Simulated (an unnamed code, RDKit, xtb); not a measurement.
# C6H5NOS: ranking a sample of isomers, part 2 of 2

A sample of isomers of C6H5NOS is drawn. Aim: find which of them has the lowest free energy at 298.15 K, then its properties. The sample is small against all isomers, and the most stable one of this formula need not be in it.

xtb, the unnamed code and PySCF; isolated molecules. The steps go on from the part before.

## Step 10: c305b at MP2/def2-TZVPP

input.yaml reads:

```yaml
basis:
  gaussian:
    orbitals: def2-TZVPP
crystal:
  periodic: [false, false, false]
  atoms:
    - {symbol: C, position_ang: [-1.298702, -2.545583, 1.259996]}
    - {symbol: C, position_ang: [-1.400610, -2.083178, -0.125701]}
    - {symbol: C, position_ang: [-0.685650, -0.919985, -0.461751]}
    - {symbol: C, position_ang: [-1.379460, -0.963648, -2.609947]}
    - {symbol: C, position_ang: [-2.128938, -2.114790, -2.413309]}
    - {symbol: C, position_ang: [-2.158176, -2.712991, -1.144501]}
    - {symbol: N, position_ang: [-0.660723, -0.360185, -1.657310]}
    - {symbol: O, position_ang: [-1.837684, -3.522680, 1.741137]}
    - {symbol: S, position_ang: [-3.107527, -4.156408, -0.929837]}
    - {symbol: H, position_ang: [-0.648969, -1.903084, 1.902220]}
    - {symbol: H, position_ang: [-0.096893, -0.428483, 0.324874]}
    - {symbol: H, position_ang: [-1.358111, -0.498119, -3.601897]}
    - {symbol: H, position_ang: [-2.692486, -2.552791, -3.239973]}
    - {symbol: H, position_ang: [-2.789576, -4.284402, 0.392214]}
total_charge: 0
correlation:
  method: mp2
  frozen_orbitals: {O: 1, "N": 1, C: 1, H: 0, S: 5}
```

Launch:

```sh
dft run input.yaml --threads 4 --pin off --max-ram 7830MiB --events-out events.jsonl --progress --plain --runs-dir runs
```

The log of the run:

```text
Warning: RAYON_NUM_THREADS=4 ignored (pool sized by the plan → 4); use --threads N
Functional definition: HF
  name "HF"
  exchange = exact_x
  correlation = 0
2212 factors; integrals over basis functions are off by at most 1.1e-3 eV
mean field evaluation 1: about -20595.1991 eV, gradient 4.7e1 eV
mean field evaluation 2: about -20595.7613 eV, gradient 4.7e1 eV
mean field evaluation 4: about -20601.3468 eV, gradient 7.3e0 eV
mean field evaluation 8: about -20601.5293 eV, gradient 7.1e-1 eV
mean field evaluation 16: about -20601.5345 eV, gradient 2.8e-6 eV
mean field -20601.53446408 eV, -757.0924273335 hartree, gradient 2.7e-6 eV, S^2 0.000000; 0 other end points of the search recorded, 0 dependent functions left out; unrestricted orbitals would lower it
13 core orbitals not correlated: weight in the atoms' cores, before any rotation towards them, 1.000 or more for the frozen orbitals, at most 0.000 for the correlated occupied ones
reference -20601.53446408 eV, -757.0924273335 hartree; 23, 23 occupied and 324, 324 virtual orbitals, 2212 factors
second order -41.73554550 eV of doubles, -0.00000000 eV of singles
Total energy: -20643.27000958 eV, -758.6261803411 hartree
```

It took 11 s on 4 threads of Arm Neoverse V2, shared host; peak memory 1.5 GiB.

## Step 11: c485a at CCSD(T)/def2-SVP

input.yaml reads:

```yaml
crystal:
  periodic: [false, false, false]
  atoms:
    - symbol: C
      position_ang: [-2.258829, -1.333471, 0.412046]
    - symbol: C
      position_ang: [-1.499243, -2.437237, 0.722443]
    - symbol: C
      position_ang: [-0.986839, -2.877081, -0.539881]
    - symbol: C
      position_ang: [-0.291649, -3.400145, -2.855509]
    - symbol: C
      position_ang: [-1.103245, -2.292461, -2.831697]
    - symbol: C
      position_ang: [-1.481641, -2.017600, -1.498853]
    - symbol: N
      position_ang: [-2.946328, -0.432465, 1.183683]
    - symbol: O
      position_ang: [-2.261814, -1.066633, -0.916370]
    - symbol: S
      position_ang: [-0.007733, -4.081887, -1.279541]
    - symbol: H
      position_ang: [-3.733838, 0.000963, 0.714450]
    - symbol: H
      position_ang: [-3.176733, -0.763359, 2.111507]
    - symbol: H
      position_ang: [-1.340877, -2.853499, 1.712993]
    - symbol: H
      position_ang: [0.171251, -3.866139, -3.723705]
    - symbol: H
      position_ang: [-1.395885, -1.723833, -3.713426]
basis:
  gaussian:
    orbitals: def2-SVP
correlation:
  method: ccsd_t
  frozen_orbitals: {O: 1, "N": 1, C: 1, H: 0, S: 5}
```

Launch:

```sh
dft run input.yaml --threads 4 --pin off --max-ram 7830MiB --events-out events.jsonl --progress --plain --runs-dir runs
```

The log of the run, cut to the lines that bear on the results:

```text
Warning: RAYON_NUM_THREADS=4 ignored (pool sized by the plan → 4); use --threads N
Functional definition: HF
  name "HF"
[...]
1571 factors; integrals over basis functions are off by at most 1.5e-3 eV
[...]
mean field -20585.86201668 eV, -756.5164755146 hartree, gradient 2.8e-6 eV, S^2 0.000000; 0 other end points of the search recorded, 0 dependent functions left out; unrestricted orbitals would lower it
13 core orbitals not correlated: weight in the atoms' cores, before any rotation towards them, 1.000 or more for the frozen orbitals, at most 0.000 for the correlated occupied ones
reference -20585.86201668 eV, -756.5164755146 hartree; 23, 23 occupied and 119, 119 virtual orbitals, 1571 factors
second order -34.11531912 eV of doubles, -0.00000000 eV of singles
cycle   1  -34.01441320 eV  change    1.0e-1 eV  update   1.5e-1
[...]
cycle  10  -35.16534779 eV  change   -2.9e-5 eV  update   2.3e-5
perturbative correction -1.49356585 eV, -0.0548875328 hartree
Total energy: -20622.52093032 eV, -757.8636657427 hartree
```

It took 41 s on 4 threads of Arm Neoverse V2, shared host; peak memory 1.6 GiB.

For c305b, c485a, c582a the log finds that unrestricted Hartree-Fock orbitals lie lower, a sign to watch the closed-shell reference there.

## Step 12: The ranking

Energies in kcal/mol from c305b; G adds the thermal terms to the CCSD(T)/def2-SVP + MP2/def2-TZVPP - MP2/def2-SVP energy. The columns left of the relaxed level are at the tight-binding geometries.

```csv
label,SMILES,spin,GFN2-xTB,HF/STO-3G,r2SCAN-D4/def2-SVP,PBE0-D3(BJ)/def2-SVP,HF/def2-SVP,MP2/def2-SVP,CCSD(T)/def2-SVP + MP2/def2-TZVPP - MP2/def2-SVP,G,share at equilibrium,T1
c305b,O=Cc1cnccc1S,singlet,0.0,0.0,0.0,0.0,0.0,0.0,0.0,0.0,100.0 %,0.017
c582a,N#Cc1sccc1CO,singlet,20.9,-6.1,20.2,19.4,15.1,7.5,6.1,6.2,< 0.1 %,0.013
c485a,Nc1cc2sccc2o1,singlet,-8.6,-14.8,11.0,9.0,19.8,12.1,9.8,13.0,< 0.1 %,0.013
```

Lowest found: c305b, `O=Cc1cnccc1S`, a singlet. Bond lengths: C1–C2 1.464 Å, C2–C3 1.406 Å, C4–C5 1.388 Å, C2–C6 1.417 Å, C5–C6 1.403 Å, C3–N7 1.320 Å, C4–N7 1.337 Å, C1–O8 1.215 Å, C6–S9 1.741 Å, C1–H10 1.117 Å, C3–H11 1.099 Å, C4–H12 1.096 Å, C5–H13 1.092 Å, S9–H14 1.366 Å. Some angles: C1–C2–C3 116.9°, C1–C2–C6 125.2°, C3–C2–C6 117.9°, C2–C1–O8 126.7°, C2–C3–N7 125.2°, C4–C5–C6 119.5°, C5–C4–N7 124.3°, C2–C6–C5 116.7°, C2–C6–S9 124.8°, C5–C6–S9 118.4°.

```xyz
14

C    -1.2987   -2.5456    1.2600
C    -1.4006   -2.0832   -0.1257
C    -0.6856   -0.9200   -0.4618
C    -1.3795   -0.9636   -2.6099
C    -2.1289   -2.1148   -2.4133
C    -2.1582   -2.7130   -1.1445
N    -0.6607   -0.3602   -1.6573
O    -1.8377   -3.5227    1.7411
S    -3.1075   -4.1564   -0.9298
H    -0.6490   -1.9031    1.9022
H    -0.0969   -0.4285    0.3249
H    -1.3581   -0.4981   -3.6019
H    -2.6925   -2.5528   -3.2400
H    -2.7896   -4.2844    0.3922
```

## Step 13: What came out

What follows sums up all 2 parts.

```
                                 quantity                                                                     value
                   lowest structure found                                                     O=Cc1cnccc1S, singlet
                            next finalist                           N#Cc1sccc1CO, singlet, 6.2 kcal/mol higher in G
share at equilibrium, among the finalists                                                                   100.0 %
                                   funnel  31 starts, 31 minima at GFN2-xTB, 13 screening runs, 3 relaxed, 3 ranked
```

The search ends on `O=Cc1cnccc1S`. Among the finalists first place is clear (6.2 kcal/mol); structures outside the list aren't covered. r2SCAN-D4/def2-SVP, PBE0-D3(BJ)/def2-SVP, HF/def2-SVP and MP2/def2-SVP already put its bonding pattern lowest among the structures in one piece; GFN2-xTB and HF/STO-3G favour the singlet Nc1cc2sccc2o1. 2 minima inside the window were never screened. The search is not exhaustive (a finite list of starts, one conformer a finalist), so a lower isomer can't be ruled out. Only 14 drawn patterns were tried, so whole families of isomers are missing, and the result ranks this sample alone.
